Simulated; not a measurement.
# CuO: the cost of one run

Computed with an electronic-structure code (DFT PBE, scalar-relativistic, plane waves, PAW, unless a step's input says otherwise).

## (1) The starting structure

It takes space group P-3m1 (No. 164, trigonal). Conventional cell: a = 3.105 Å, b = 3.105 Å, c = 19.000 Å, α = 90.00°, β = 90.00°, γ = 120.00°. Cu (site symmetry 3m) is surrounded by 3 O at 2.09 Å. O (site symmetry 3m) has 3 Cu at 2.09 Å as nearest neighbours.

Structure file:

```cif
data_structure
_symmetry_space_group_name_H-M 'P 1'
_symmetry_Int_Tables_number 1
_cell_length_a 3.1051
_cell_length_b 3.1051
_cell_length_c 19.0000
_cell_angle_alpha 90.000
_cell_angle_beta 90.000
_cell_angle_gamma 120.000
_cell_volume 158.64
loop_
_atom_site_label
_atom_site_type_symbol
_atom_site_fract_x
_atom_site_fract_y
_atom_site_fract_z
_atom_site_occupancy
Cu1 Cu 0.00000 0.00000 0.43042 1
Cu2 Cu 0.00000 0.00000 0.56958 1
O1 O 0.66667 0.33333 0.37381 1
O2 O 0.33333 0.66667 0.62619 1
```

A structure generator made this guess: species swapped into a sheet modelled on a layer of InN, with Cu on the In sites and O on the N sites. Lengths come from tabulated atomic sizes and are only a guess.

It is a sheet, periodic along a and b, with vacuum along c; volumes and pressures of the box carry no meaning, and space groups named for it are those of the box.

## (2) A first look at the guess

File input.yaml:

```yaml
crystal:
  lattice:
    - [3.10506389, 0.0, 0.0]
    - [-1.55253194, 2.68906403, 0.0]
    - [0.0, 0.0, 19.0]
  atoms:
    - { symbol: Cu, position: [0.0, 0.0, 0.43041815], spin: 1.0 }
    - { symbol: Cu, position: [0.0, 0.0, 0.56958185], spin: 1.0 }
    - { symbol: O, position: [0.66666667, 0.33333333, 0.3738149] }
    - { symbol: O, position: [0.33333333, 0.66666667, 0.6261851] }
  periodic: [true, true, false]
basis:
  ecutwfc: 420
kpoints:
  mp_grid: { grid: [6, 6, 1] }
hamiltonian:
  xc: pbe
scf:
  occupations: { method: gaussian, width: 0.1 }
  lower_state_search: "off"
output:
  forces: true
  stress: true
  eigenvalues: true
  populations: true
magnetization:
  spin_polarized: true
```

Command:

```sh
dft run input.yaml --threads 1 --pin off --max-ram 2560MiB --backend cpu --events-out ev --progress --plain --runs-dir out
```

Q: Estimate wall time and peak memory on 1 thread of AMD EPYC 9R45 (Zen 5), shared host.

About 7.9 s, with a peak of 0.59 GiB.
